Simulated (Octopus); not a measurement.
# ZrO2 (zirconia): a chain of runs, part 2 of 4

Octopus 16.4.

**3. Energy and forces at PZ81 LDA (scalar, in the pseudopotentials, hscv_pbe potentials, box margin 4 angstrom, extra states 0, grid spacing 0.15 angstrom, mix field default) (run 5)**

geometry.xyz

```xyz
3

O      0.654500     1.252500     0.388367
Zr     0.348500    -0.481700     0.351767
O     -1.003000    -0.770800    -0.740133
```

On the command line:

```
$ OMP_NUM_THREADS=1 octopus > gs.log
```

What it wrote:

```text
Version                : 16.4
************************** Calculation Mode **************************
Input: [CalculationMode = gs]
Input: [SpinComponents = unpolarized]
******************************* Space ********************************
Octopus will run in 3 dimension(s).
Octopus will treat the system as periodic in 0 dimension(s).
Input: [AllElectronType = no]
Input: [PseudopotentialSet = hscv_pbe]
Reading Coordinates from geometry.xyz
****************************** Species *******************************
  Species 'O'
    type             : pseudopotential
    file format      : QSO
    valence charge   : 6.0
    atomic number    :   8
    form on file     : semilocal
    orbital origin   : from file
    lmax             : 1
    llocal           : 1
    projectors per l : 1
    total projectors : 1
    application form : kleinman-bylander
    orbitals         :  4
    bound orbitals   :  4
  Species 'Zr'
    type             : pseudopotential
    file format      : QSO
    valence charge   : 10.0
    atomic number    :  40
    form on file     : semilocal
    orbital origin   : from file
    lmax             : 2
    llocal           : 0
    projectors per l : 1
    total projectors : 2
    application form : kleinman-bylander
    orbitals         :  9
    bound orbitals   :  9
***************************** Symmetries *****************************
Symmetry elements : (C2) 2*(sigma)
Symmetry group    : C2v
Input: [CurvMethod = curv_affine]
Input: [DerivativesStencil = stencil_star]
Input: [SmearingFunction = semiconducting]
Input: [SymmetrizeDensity = no]
******************************* States *******************************
Total electronic charge  =       22.000
Number of states         =       11
States block-size        =        4
************************** Parallelization ***************************
Info: Octopus will run in *serial*
******************************** Grid ********************************
Simulation Box:
  Type = minimum
  Radius  [A] =   4.000
Main mesh:
  Spacing [A] = ( 0.150, 0.150, 0.150)    volume/point [A^3] =      0.00337
  # inner mesh =     128994
  # total mesh =     177032
  Grid Cutoff [eV] =  1671.245006    Grid Cutoff [Ry] =   122.834253
Input: [StatesPack = yes]
** Warning:
**   The XCFunctional that you selected does not match the one used
**   to generate the pseudopotentials.
Input: [StatesOrthogonalization = cholesky_serial]
**************************** Theory Level ****************************
Input: [TheoryLevel = kohn_sham]
Exchange-correlation:
  Exchange
    Slater exchange (LDA)
  Correlation
    Perdew & Zunger (Modified) (LDA)
****************************** Hartree *******************************
Input: [DressedOrbitals = no]
The chosen Poisson solver is 'interpolating scaling functions'
Input: [FilterPotentials = filter_TS]
Info: Pseudopotential for O
  Radii for localized parts:
    local part     =  1.4 A
    non-local part =  0.8 A
    orbitals       =  3.8 A
Info: Pseudopotential for Zr
  Radii for localized parts:
    local part     =  1.9 A
    non-local part =  1.5 A
    orbitals       =  6.3 A
Input: [RelativisticCorrection = non_relativistic]
Input: [DFTULevel = dft_u_none]
Input: [MagneticConstrain = 0]
****************** Approximate memory requirements *******************
Mesh
  global  :       1.4 MiB
  local   :       5.4 MiB
  total   :       6.8 MiB
States
  real    :      14.9 MiB (par_kpoints + par_states + par_domains)
  complex :      29.7 MiB (par_kpoints + par_states + par_domains)
Info: Generating external potential
      done.
Input: [InteractionTiming = timing_exact]
Info: Octopus initialization completed.
Info: Starting calculation mode.
Info: Allocating ground state wave-functions
      Block       1 contains       4 states:       1 -       4
      Block       2 contains       4 states:       5 -       8
      Block       3 contains       3 states:       9 -      11
Info: Ground-state allocation done.
**************************** Eigensolver *****************************
Input: [Eigensolver = cg]
Input: [Preconditioner = pre_filter]
Input: [PreconditionerFilterFactor = 0.5000]
Input: [SubspaceDiagonalization = standard]
Input: [MixField = potential] (what to mix during SCF cycles)
Input: [MixingScheme = broyden]
Info: Mixing uses    4 steps and restarts after   20 steps.
Input: [LCAOStart = lcao_states]
Input: [LCAOScaleFactor = 1.000]
Input: [LCAOMaximumOrbitalRadius = 10.58 A]
Info: Double-precision storage for     6 extra orbitals will be allocated.
Info: Unnormalized total charge =     21.983841
Info: Renormalized total charge =     22.000000
Info: Setting up Hamiltonian.
Info: Performing initial LCAO calculation with     17 orbitals.
Info: Getting Hamiltonian matrix elements.
Eigenvalues [eV]
 #st  Spin   Eigenvalue      Occupation
   1   --   -34.591507       2.000000
   2   --   -33.658615       2.000000
   3   --   -32.409385       2.000000
   4   --   -24.844604       2.000000
   5   --   -24.178608       2.000000
   6   --   -12.478901       2.000000
   7   --   -12.029848       2.000000
   8   --   -11.837138       2.000000
   9   --   -11.634153       2.000000
  10   --   -10.611208       2.000000
  11   --   -10.561569       2.000000
Info: Ground-state restart information will be written to 'restart/gs'.
Info: SCF using real wavefunctions.
Info: Starting SCF iteration.
*********************** SCF CYCLE ITER #    1 ************************
 etot  = -1.88419346E+03 abs_ev   =  5.20E+00 rel_ev   =  1.17E-02
 ediff =        6.92E+01 abs_dens =  4.73E+00 rel_dens =  2.15E-01
Converged eigenvectors: 0
#  State  Eigenvalue [eV]  Occupation    Error
      1      -34.691953    2.000000   ( 2.8E-02)
      2      -33.733968    2.000000   ( 2.7E-02)
      3      -32.423457    2.000000   ( 1.2E-02)
      4      -25.136404    2.000000   ( 6.0E-02)
      5      -24.429784    2.000000   ( 6.8E-02)
      6      -12.779057    2.000000   ( 5.9E-02)
      7      -12.243530    2.000000   ( 5.3E-02)
      8      -12.136421    2.000000   ( 6.3E-02)
      9      -11.776821    2.000000   ( 5.0E-02)
     10      -11.226744    2.000000   ( 8.8E-02)
     11      -10.855048    2.000000   ( 8.2E-02)
                                                                     ^
*********************** SCF CYCLE ITER #    2 ************************
 etot  = -1.73976375E+03 abs_ev   =  5.69E+01 rel_ev   =  1.47E-01
 ediff =        5.31E+00 abs_dens =  3.30E+00 rel_dens =  1.50E-01
Converged eigenvectors: 0
#  State  Eigenvalue [eV]  Occupation    Error
      1      -34.703350    2.000000   ( 4.3E-02)
      2      -34.244793    2.000000   ( 4.9E-02)
      3      -33.737564    2.000000   ( 1.0E-02)
      4      -21.008566    2.000000   ( 2.3E-02)
      5      -20.448605    2.000000   ( 3.1E-02)
      6       -9.292462    2.000000   ( 4.7E-02)
      7       -8.806685    2.000000   ( 6.3E-02)
      8       -8.677466    2.000000   ( 4.7E-02)
      9       -8.073959    2.000000   ( 3.9E-02)
     10       -7.563116    2.000000   ( 3.7E-02)
     11       -6.446575    2.000000   ( 2.5E-02)
                                                                     ^
[eigenvalue tables of the cycles between left out]
*********************** SCF CYCLE ITER #    3 ************************
 etot  = -1.72306416E+03 abs_ev   =  1.38E+01 rel_ev   =  3.72E-02
 ediff =        6.14E-01 abs_dens =  2.66E-01 rel_dens =  1.21E-02
*********************** SCF CYCLE ITER #    4 ************************
 etot  = -1.69988361E+03 abs_ev   =  2.44E+01 rel_ev   =  7.03E-02
 ediff =        8.52E-01 abs_dens =  7.52E-01 rel_dens =  3.42E-02
*********************** SCF CYCLE ITER #    5 ************************
 etot  = -1.69303183E+03 abs_ev   =  1.56E+00 rel_ev   =  4.52E-03
 ediff =        2.52E-01 abs_dens =  1.37E-01 rel_dens =  6.23E-03
*********************** SCF CYCLE ITER #    6 ************************
 etot  = -1.69117653E+03 abs_ev   =  1.00E+00 rel_ev   =  2.88E-03
 ediff =        6.82E-02 abs_dens =  1.61E-01 rel_dens =  7.33E-03
*********************** SCF CYCLE ITER #    7 ************************
 etot  = -1.69391700E+03 abs_ev   =  2.16E+00 rel_ev   =  6.17E-03
 ediff =        1.01E-01 abs_dens =  1.41E-01 rel_dens =  6.41E-03
*********************** SCF CYCLE ITER #    8 ************************
 etot  = -1.69176290E+03 abs_ev   =  4.43E-01 rel_ev   =  1.27E-03
 ediff =        7.92E-02 abs_dens =  1.22E-01 rel_dens =  5.53E-03
*********************** SCF CYCLE ITER #    9 ************************
 etot  = -1.68986727E+03 abs_ev   =  8.19E-01 rel_ev   =  2.35E-03
 ediff =        6.97E-02 abs_dens =  3.42E-02 rel_dens =  1.56E-03
*********************** SCF CYCLE ITER #   10 ************************
 etot  = -1.69034923E+03 abs_ev   =  5.63E-02 rel_ev   =  1.62E-04
 ediff =        1.77E-02 abs_dens =  2.65E-02 rel_dens =  1.21E-03
*********************** SCF CYCLE ITER #   11 ************************
 etot  = -1.69082445E+03 abs_ev   =  1.29E-01 rel_ev   =  3.71E-04
 ediff =        1.75E-02 abs_dens =  1.86E-02 rel_dens =  8.44E-04
*********************** SCF CYCLE ITER #   12 ************************
 etot  = -1.69057243E+03 abs_ev   =  1.86E-02 rel_ev   =  5.33E-05
 ediff =        9.26E-03 abs_dens =  1.60E-02 rel_dens =  7.25E-04
*********************** SCF CYCLE ITER #   13 ************************
 etot  = -1.69064958E+03 abs_ev   =  1.86E-02 rel_ev   =  5.33E-05
 ediff =        2.84E-03 abs_dens =  4.17E-03 rel_dens =  1.90E-04
*********************** SCF CYCLE ITER #   14 ************************
 etot  = -1.69073636E+03 abs_ev   =  1.43E-02 rel_ev   =  4.11E-05
 ediff =        3.19E-03 abs_dens =  4.81E-03 rel_dens =  2.19E-04
*********************** SCF CYCLE ITER #   15 ************************
 etot  = -1.69068866E+03 abs_ev   =  4.56E-03 rel_ev   =  1.31E-05
 ediff =        1.75E-03 abs_dens =  2.22E-03 rel_dens =  1.01E-04
*********************** SCF CYCLE ITER #   16 ************************
 etot  = -1.69069231E+03 abs_ev   =  2.65E-03 rel_ev   =  7.61E-06
 ediff =        1.34E-04 abs_dens =  1.64E-04 rel_dens =  7.45E-06
*********************** SCF CYCLE ITER #   17 ************************
 etot  = -1.69070234E+03 abs_ev   =  2.25E-03 rel_ev   =  6.47E-06
 ediff =        3.69E-04 abs_dens =  3.78E-04 rel_dens =  1.72E-05
*********************** SCF CYCLE ITER #   18 ************************
 etot  = -1.69070591E+03 abs_ev   =  3.60E-04 rel_ev   =  1.03E-06
 ediff =        1.31E-04 abs_dens =  2.09E-04 rel_dens =  9.49E-06
*********************** SCF CYCLE ITER #   19 ************************
 etot  = -1.69070456E+03 abs_ev   =  1.68E-04 rel_ev   =  4.82E-07
 ediff =        4.98E-05 abs_dens =  6.09E-05 rel_dens =  2.77E-06
*********************** SCF CYCLE ITER #   20 ************************
 etot  = -1.69070336E+03 abs_ev   =  3.03E-05 rel_ev   =  8.70E-08
 ediff =        4.40E-05 abs_dens =  8.02E-05 rel_dens =  3.64E-06
*********************** SCF CYCLE ITER #   21 ************************
 etot  = -1.69070355E+03 abs_ev   =  5.61E-05 rel_ev   =  1.61E-07
 ediff =        7.10E-06 abs_dens =  1.54E-05 rel_dens =  6.99E-07
*********************** SCF CYCLE ITER #   22 ************************
 etot  = -1.69070464E+03 abs_ev   =  1.67E-04 rel_ev   =  4.81E-07
 ediff =        3.98E-05 abs_dens =  4.54E-05 rel_dens =  2.06E-06
*********************** SCF CYCLE ITER #   23 ************************
 etot  = -1.69070435E+03 abs_ev   =  1.22E-04 rel_ev   =  3.51E-07
 ediff =        1.06E-05 abs_dens =  7.17E-06 rel_dens =  3.26E-07
Converged eigenvectors: 0
#  State  Eigenvalue [eV]  Occupation    Error
      1      -31.519431    2.000000   ( 5.8E-07)
      2      -31.185162    2.000000   ( 2.4E-07)
      3      -31.108457    2.000000   ( 7.5E-08)
      4      -19.799278    2.000000   ( 1.1E-07)
      5      -19.146930    2.000000   ( 1.1E-06)
      6       -7.794286    2.000000   ( 1.8E-07)
      7       -7.524713    2.000000   ( 1.9E-07)
      8       -7.377764    2.000000   ( 1.4E-07)
      9       -6.999512    2.000000   ( 2.0E-07)
     10       -6.349306    2.000000   ( 1.9E-07)
     11       -5.342193    2.000000   ( 1.8E-07)
                                                                     ^
*********************** SCF CYCLE ITER #   24 ************************
 etot  = -1.69070411E+03 abs_ev   =  4.80E-05 rel_ev   =  1.38E-07
 ediff =        8.69E-06 abs_dens =  8.11E-06 rel_dens =  3.69E-07
Converged eigenvectors: 0
#  State  Eigenvalue [eV]  Occupation    Error
      1      -31.519436    2.000000   ( 4.1E-07)
      2      -31.185168    2.000000   ( 1.7E-07)
      3      -31.108464    2.000000   ( 6.7E-08)
      4      -19.799271    2.000000   ( 8.1E-08)
      5      -19.146924    2.000000   ( 7.6E-07)
      6       -7.794282    2.000000   ( 9.8E-08)
      7       -7.524709    2.000000   ( 9.4E-08)
      8       -7.377759    2.000000   ( 1.2E-07)
      9       -6.999507    2.000000   ( 8.8E-08)
     10       -6.349301    2.000000   ( 8.3E-08)
     11       -5.342186    2.000000   ( 1.3E-07)
                                                                     ^
Info: SCF converged in   24 iterations
** Warning:
**   Some of the states are not fully converged!
Info: Number of matrix-vector products:       3283
Octopus emitted 2 warnings.
```

Run time: 23 s. Hardware: 1 thread of Intel Xeon Platinum 8488C (Sapphire Rapids), shared host; peak memory 0.14 GiB.

Run 6 isn't shown in full; the table further down has it.

(Part 2 of 4 ends here.)
